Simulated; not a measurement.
# Diffusion barrier of K in Si, part 3 of 3

Aim: the barrier when interstitial K hops to an equivalent place in Si, in a supercell of 32 host sites with charge +1. The ends are relaxed and joined by a climbing-image nudged elastic band.

DFT PBEsol, scalar-relativistic, plane waves, PAW. Earlier steps stand in the parts before.

## (8) Nudged elastic band, a jump of 2.35 Å

The first end is the relaxed cell above; the second is its image under a symmetry operation of the host.

File input.yaml:

```yaml
crystal:
  lattice:
    - [-5.4338342044, -5.4338342044, 5.4338342044]
    - [5.4338342044, -5.4338342044, -5.4338342044]
    - [5.4338342044, 5.4338342044, 5.4338342044]
  atoms:
    - { symbol: Si, position: [0.2490884399, 0.7461689784, 0.7461753644] }
    - { symbol: Si, position: [-4.7567e-06, 0.7268416083, -4.4402e-06] }
    - { symbol: Si, position: [0.4970622542, 0.4970588402, 0.7508922544] }
    - { symbol: Si, position: [0.2538269291, 0.5029122542, 4.3731e-06] }
    - { symbol: Si, position: [2.6776e-06, 0.5029241635, 0.2538323807] }
    - { symbol: Si, position: [0.7461677195, 0.7461631932, 0.2490876095] }
    - { symbol: Si, position: [0.497050788, 0.7508976147, 0.4970545265] }
    - { symbol: Si, position: [-5.2281e-06, -5.6963e-06, 0.7268335092] }
    - { symbol: Si, position: [0.7461635502, 0.2490746566, 0.7461652542] }
    - { symbol: Si, position: [0.5029559202, 0.2538509935, 7.6274e-06] }
    - { symbol: Si, position: [0.273188523, 0.2731902743, 0.2731910355] }
    - { symbol: Si, position: [3.267e-06, 0.2538468681, 0.5029444166] }
    - { symbol: Si, position: [0.7509070943, 0.4970863282, 0.4970928863] }
    - { symbol: Si, position: [0.7268129446, -2.6978e-06, -2.2287e-06] }
    - { symbol: Si, position: [0.5029456879, 2.515e-07, 0.2538342055] }
    - { symbol: Si, position: [0.2538240288, -1.6592e-06, 0.5029223732] }
    - { symbol: Si, position: [0.2499878136, 0.7500037011, 0.5000034811] }
    - { symbol: Si, position: [1.9071e-06, 0.7414734888, 0.7414743536] }
    - { symbol: Si, position: [0.5166636739, 0.5166804336, 0.5166702921] }
    - { symbol: Si, position: [0.2500060422, 0.5000079042, 0.7500221211] }
    - { symbol: Si, position: [-8.4961e-06, 0.4833432472, -9.316e-07] }
    - { symbol: Si, position: [0.7414425072, 0.7414513052, -1.71817e-05] }
    - { symbol: Si, position: [0.4999980929, 0.7499866043, 0.2499863719] }
    - { symbol: Si, position: [-8.0929e-06, 1.08705e-05, 0.4833391802] }
    - { symbol: Si, position: [0.7500025874, 0.2500103, 0.5000179924] }
    - { symbol: Si, position: [0.5000024345, 0.2499899333, 0.7499880601] }
    - { symbol: Si, position: [0.2585649184, 0.2585316681, -1.946e-07] }
    - { symbol: Si, position: [-9.5006e-06, 0.2585387295, 0.2585538599] }
    - { symbol: Si, position: [0.7500202962, 0.5000181708, 0.2500243199] }
    - { symbol: Si, position: [0.7414401848, -3.25768e-05, 0.7414494034] }
    - { symbol: Si, position: [0.4833264445, 1.08632e-05, 1.946e-07] }
    - { symbol: Si, position: [0.2585641225, -2.515e-07, 0.2585459617] }
    - { symbol: K, position: [1.5606e-05, 3.23924e-05, 3.43486e-05] }
total_charge: 1
basis:
  ecutwfc: 420
  xc_grid: 2
kpoints:
  mp_grid: { grid: [2, 2, 2], shift: [0.5, 0.5, 0.5] }
hamiltonian:
  xc: pbesol
scf:
  occupations: { method: gaussian, width: 0.02 }
output:
  forces: true
neb:
  images: 5
  f_tol: 0.05
  max_iterations: 70
  order_check: false
  final_atoms:
    - { symbol: Si, position: [0.2499962989, 0.7500121864, 0.7499965189] }
    - { symbol: Si, position: [2.515e-07, 0.7414358775, -0.0085459617] }
    - { symbol: Si, position: [0.4833195664, 0.4833363261, 0.7333297079] }
    - { symbol: Si, position: [0.2500133957, 0.5000019071, 1.36281e-05] }
    - { symbol: Si, position: [-1.08632e-05, 0.5166735555, 0.2499998054] }
    - { symbol: Si, position: [0.7414683319, 0.7414350816, 0.2500001946] }
    - { symbol: Si, position: [0.4999920958, 0.7499939578, 0.4999778789] }
    - { symbol: Si, position: [-1.08705e-05, 8.0929e-06, 0.7666608198] }
    - { symbol: Si, position: [0.7499897, 0.2499974126, 0.7499820076] }
    - { symbol: Si, position: [0.4999818292, 0.2499797038, -2.43199e-05] }
    - { symbol: Si, position: [0.2585486948, 0.2585574928, 0.2500171817] }
    - { symbol: Si, position: [3.25768e-05, 0.2585598152, 0.5085505966] }
    - { symbol: Si, position: [0.7500100667, 0.4999975655, 0.5000119399] }
    - { symbol: Si, position: [0.7414612705, 9.5006e-06, -0.0085538599] }
    - { symbol: Si, position: [0.5166567528, 8.4961e-06, 0.2500009316] }
    - { symbol: Si, position: [0.2585265112, -1.9071e-06, 0.5085256464] }
    - { symbol: Si, position: [0.2538310216, 0.7509115601, 0.5038246356] }
    - { symbol: Si, position: [1.6592e-06, 0.7461759712, 0.7470776268] }
    - { symbol: Si, position: [0.5029411598, 0.5029377458, 0.4991077456] }
    - { symbol: Si, position: [0.2491023853, 0.502949212, 0.7529454735] }
    - { symbol: Si, position: [-2.515e-07, 0.4970543121, -0.0038342055] }
    - { symbol: Si, position: [0.7268097257, 0.726811477, -0.0231910355] }
    - { symbol: Si, position: [0.4970877458, 0.7461730709, 0.2499956269] }
    - { symbol: Si, position: [5.6963e-06, 5.2281e-06, 0.5231664908] }
    - { symbol: Si, position: [0.7509253434, 0.2538364498, 0.5038347458] }
    - { symbol: Si, position: [0.5029136718, 0.2490929057, 0.7529071137] }
    - { symbol: Si, position: [0.2538368068, 0.2538322805, 0.0009123905] }
    - { symbol: Si, position: [2.6978e-06, 0.2731870554, 0.2500022287] }
    - { symbol: Si, position: [0.7461490065, 0.4970440798, 0.2499923726] }
    - { symbol: Si, position: [0.7461531319, -3.267e-06, 0.7470555834] }
    - { symbol: Si, position: [0.4970758365, -2.6776e-06, -0.0038323807] }
    - { symbol: Si, position: [0.2731583917, 4.7567e-06, 0.2500044402] }
    - { symbol: K, position: [-3.23924e-05, -1.5606e-05, 0.2499656514] }
```

Started as:

```bash
dft run input.yaml --threads 8 --pin off --max-ram 20480MiB --backend cpu --events-out ev --progress --plain --runs-dir out
```

What it wrote, cut to the lines that bear on the results:

```text
Warning: neb: disabling space-group detection — the band's intermediate images generally break the endpoint symmetry, so no spatial operation reduces the k-mesh or symmetrises the density, except that a semilocal band can use its path's symmetry ahead of convergence; time reversal is [...]
Warning: RAYON_NUM_THREADS=8 ignored (pool sized by the plan → 8); use --threads N
[...]
Pseudopotentials: kind: paw
Pseudopotential: Si, paw, valence charge 4, recommended cutoff 420 eV (normal), Si.paw
Pseudopotential: K, paw, valence charge 9, recommended cutoff 420 eV (normal), K.paw
[...]
SCF iter   1: F=—  HF=-21406.872958 eV  |F-HF|=—  |Δ(HF+E_count)|=         —  Δρ=3.29e-3  dr2=2.86e-1  ethr=1.77e-3  ⟨swp⟩=6.2  Hψ=1903  notcnv=0  defer=51
[...]
NSCF: frozen V_eff on 4 k-points
NEB image 6
[...]
NSCF: frozen V_eff on 4 k-points
NEB end point (image 0): max|allowed force component| = 2.917e-3 eV/Å (the criterion of neb.relax_end_points is 1.000e-2)
NEB end point (image 6): max|allowed force component| = 2.916e-3 eV/Å (the criterion of neb.relax_end_points is 1.000e-2)
NEB image 1
[...]
NEB image 2
[...]
NEB image 3
[...]
NEB image 4
[...]
SCF iter   6: F=—  HF=-21404.805233 eV  |F-HF|=—  |Δ(HF+E_count)|=   1.82e-4  Δρ=7.02e-6  dr2=5.42e-7  ethr=4.93e-9  ⟨swp⟩=2.0  Hψ=676  notcnv=0  defer=109
```

## (9) More of the same log: climbing-image band for the jump of K by 2.35 Å

The log, continued, cut to the lines that bear on the results:

```text
SCF iter   7: F=-21404.805233 eV  HF=-21404.805233 eV  |F-HF|=2.08e-8  |Δ(HF+E_count)|=   1.59e-7  Δρ=1.86e-6  dr2=4.81e-8  ethr=7.35e-11  ⟨swp⟩=4.0  Hψ=1232  notcnv=0
[...]
NEB image 5
[...]
NEB iter   1: max|band force component| = 1.947e0 eV/Å  barrier→ = 2.6508 eV  barrier← = 2.6508 eV  Δτ_max = 0.1165 Å  (49 SCF iters)
[...]
NEB iter   2: max|band force component| = 6.173e-1 eV/Å  barrier→ = 1.6996 eV  barrier← = 1.6996 eV  Δτ_max = 0.0488 Å  (35 SCF iters)
[...]
NEB iter   3: max|band force component| = 5.871e-2 eV/Å  barrier→ = 1.6012 eV  barrier← = 1.6012 eV  CI = image 3  Δτ_max = 0.0086 Å  (30 SCF iters)
NEB image 1
[...]
SCF iter   3: F=—  HF=-21406.488711 eV  |F-HF|=—  |Δ(HF+E_count)|=   1.51e-4  Δρ=2.13e-5  dr2=2.02e-6  ethr=5.08e-8  ⟨swp⟩=3.0  Hψ=672  notcnv=0
```

## (10) More of the same log: climbing-image band for the jump of K by 2.35 Å

Output, continued, cut to the lines that bear on the results:

```text
SCF iter   4: F=-21406.488711 eV  HF=-21406.488711 eV  |F-HF|=1.38e-8  |Δ(HF+E_count)|=   1.13e-7  Δρ=2.41e-6  dr2=5.74e-8  ethr=7.35e-11  ⟨swp⟩=4.0  Hψ=1427  notcnv=0
[...]
NEB image 2
[...]
NEB image 3
[...]
NEB image 4
[...]
NEB image 5
[...]
SCF iter   4: F=-21406.488711 eV  HF=-21406.488711 eV  |F-HF|=1.40e-8  |Δ(HF+E_count)|=   1.13e-7  Δρ=2.41e-6  dr2=5.77e-8  ethr=7.35e-11  ⟨swp⟩=4.0  Hψ=1427  notcnv=0
[...]
NEB image 1
[...]
    - { symbol: Si, position: [0.7459192008069173, 0.5019006572540647, 0.25012552751311024] }
    - { symbol: Si, position: [0.7480220532349219, 1.1778910088658563e-6, 0.7509932100369718] }
    - { symbol: Si, position: [0.47837088513813764, 1.7605166874601341e-6, -0.004471641069436927] }
    - { symbol: Si, position: [0.2830140858350056, 1.9326480740766705e-7, 0.2606667848745631] }
    - { symbol: K, position: [-1.1322363119778411e-6, 1.1004253921143015e-6, 0.12499997589895553] }
```

Run time: 45 s. Hardware: 8 threads of AMD EPYC 9R45 (Zen 5), shared host; peak memory 4 GiB.

## (11) The band, image by image

Images 0 and 6 are the ends. Energies count from image 0; the path length is the program's own measure over all atoms.

| image | path (Å) | energy (eV) | K33 x y z (Å) | band force (eV/Å) |
| --- | --- | --- | --- | --- |
| 0 | 0.000 | 0.0000 | 0.00 0.00 0.00 | - |
| 1 | 0.463 | 0.3193 | 0.18 0.18 0.18 | 0.004 |
| 2 | 0.926 | 1.1272 | 0.42 0.42 0.42 | 0.007 |
| 3* | 1.389 | 1.5980 | 0.68 0.68 0.68 | 0.007 |
| 4 | 1.852 | 1.1272 | 0.94 0.94 0.94 | 0.007 |
| 5 | 2.314 | 0.3193 | 1.18 1.18 1.18 | 0.004 |
| 6 | 2.777 | 0.0000 | 1.36 1.36 1.36 | - |

The star marks the climbing image.

image, energy (eV) and a bar:
```
        0      0.000 
        1      0.319 ######
        2      1.127 #####################
        3      1.598 ##############################
        4      1.127 #####################
        5      0.319 ######
        6      0.000
```

The top of the band by iteration:

| iteration | highest image above image 0 (eV) | largest band force (eV/Å) |
| --- | --- | --- |
| 1 | 2.6508 | 1.947 |
| 2 | 1.6996 | 0.617 |
| 3 | 1.6012 | 0.059 |
| 4 | 1.5980 | 0.007 |

Positions (Å) of images 0, 3, 6:

```xyz
33
Lattice="-5.434 -5.434 5.434 5.434 -5.434 -5.434 5.434 5.434 5.434" Properties=species:S:1:pos:R:3 pbc="T T T" image=0 dE=0.0000
Si    6.756   -1.353    1.354
Si    3.950   -3.950   -3.950
Si    4.080   -1.322    4.080
Si    1.354   -4.112   -1.353
Si    4.112   -1.354   -1.354
Si    1.353   -6.756    1.354
Si    4.080   -4.080    1.322
Si    3.949    3.950    3.949
Si    1.353   -1.353    6.756
Si   -1.354   -4.112    1.354
Si    1.484   -1.484    1.484
Si    4.112    1.354    1.354
Si    1.322   -4.080    4.080
Si   -3.949   -3.949    3.949
Si   -1.354   -1.354    4.112
Si    1.354    1.354    4.112
Si    5.434   -2.717    0.000
Si    8.058    0.000    0.000
Si    2.808   -2.808    2.807
Si    5.434    0.000    2.717
Si    2.626   -2.626   -2.626
Si    0.000   -8.058    0.000
Si    2.717   -5.434    0.000
Si    2.626    2.626    2.626
Si    0.000   -2.717    5.434
Si    2.717    0.000    5.434
Si    0.000   -2.810    0.000
Si    2.810    0.000    0.000
Si    0.000   -5.434    2.717
Si    0.000    0.000    8.058
Si   -2.626   -2.626    2.626
Si    0.000    0.000    2.810
K     0.000    0.000    0.000
33
Lattice="-5.434 -5.434 5.434 5.434 -5.434 -5.434 5.434 5.434 5.434" Properties=species:S:1:pos:R:3 pbc="T T T" image=3 dE=1.5980
Si    6.780   -1.327    1.325
Si    3.838   -3.954   -3.954
Si    3.982   -1.217    3.982
Si    1.325   -4.088   -1.327
Si    4.217   -1.452   -1.452
Si    1.342   -6.787    1.342
Si    4.107   -4.109    1.346
Si    4.087    4.087    4.087
Si    1.325   -1.327    6.780
Si   -1.327   -4.088    1.325
Si    1.480   -1.596    1.480
Si    4.081    1.342    1.342
Si    1.346   -4.109    4.107
Si   -3.954   -3.954    3.838
Si   -1.452   -1.452    4.217
Si    1.342    1.342    4.081
Si    5.467   -2.749    0.013
Si    8.145    0.016    0.016
Si    2.810   -2.859    2.810
Si    5.446    0.033    2.685
Si    2.575   -2.624   -2.624
Si   -0.121   -7.913   -0.121
Si    2.685   -5.421    0.033
Si    2.706    2.706    2.706
Si    0.013   -2.749    5.467
Si    2.685    0.033    5.446
Si    0.016   -2.722    0.016
Si    2.954   -0.121   -0.121
Si    0.033   -5.421    2.685
Si    0.016    0.016    8.145
Si   -2.624   -2.624    2.575
Si   -0.121   -0.121    2.954
K     0.679    0.679    0.679
33
Lattice="-5.434 -5.434 5.434 5.434 -5.434 -5.434 5.434 5.434 5.434" Properties=species:S:1:pos:R:3 pbc="T T T" image=6 dE=0.0000
Si    6.792   -1.359    1.358
Si    3.982   -4.075   -4.075
Si    3.985   -1.268    3.985
Si    1.358   -4.075   -1.358
Si    4.166   -1.449   -1.449
Si    1.358   -6.699    1.359
Si    4.075   -4.075    1.358
Si    4.166    4.166    4.166
Si    1.358   -1.358    6.792
Si   -1.359   -4.075    1.358
Si    1.359   -1.451    1.359
Si    4.168    1.358    1.359
Si    1.358   -4.075    4.076
Si   -4.075   -4.076    3.982
Si   -1.449   -1.449    4.166
Si    1.358    1.358    4.168
Si    5.439   -2.722    0.037
Si    8.114    0.005    0.005
Si    2.712   -2.754    2.712
Si    5.471    0.005    2.712
Si    2.680   -2.722   -2.722
Si   -0.126   -8.025   -0.126
Si    2.712   -5.397    0.005
Si    2.843    2.843    2.843
Si    0.037   -2.722    5.439
Si    2.712    0.005    5.470
Si    0.005   -2.754    0.005
Si    2.843   -0.126   -0.126
Si    0.005   -5.397    2.712
Si    0.005    0.005    8.114
Si   -2.722   -2.722    2.680
Si   -0.126   -0.126    2.843
K     1.358    1.359    1.358
```

## (12) Summary of results

This closing draws on all 3 parts. Changes of volume or cell count from the first structure of part 1.

| quantity | value |
| --- | --- |
| relaxed cell (conventional) | a = 5.434 Å, b = 5.434 Å, c = 5.434 Å, α = 90.00°, β = 90.00°, γ = 90.00° |
| space group (0.01 Å) | Fd-3m (No. 227) |
| volume | 20.06 Å³/atom |
| barrier forwards | 1.598 eV |
| barrier backwards | 1.598 eV |
| second end relative to first | 0.000 eV |
| highest image | 3 of 0 to 6, climbing |
| band iterations | 4 |
| neighbours of K at the start; at the top | 4 Si at 2.57 Å, 6 Si at 2.81 Å; 6 Si at 2.54 Å |
| step 4, run with mp_grid.grid [5, 5, 5] (against step 3) | +32.1 meV/atom; the gap on the mesh goes from 0.51 to 0.46 eV |

The relaxed volume is 0.5 % smaller than at the start. The barrier from the first end is 1.60 eV, 62 times kT at 300 K, which at an assumed attempt frequency of 10^13 s⁻¹ means a rate near 10^-14 s⁻¹. Both ends agree in energy to 1 meV. The input switches the test of curvatures off, so the top was not shown to be a first-order saddle. The small cell leaves errors of about a tenth of an eV.

The gaps are Kohn-Sham values of a semilocal functional, not quasiparticle or optical gaps. Such gaps usually fall short of the measured ones.
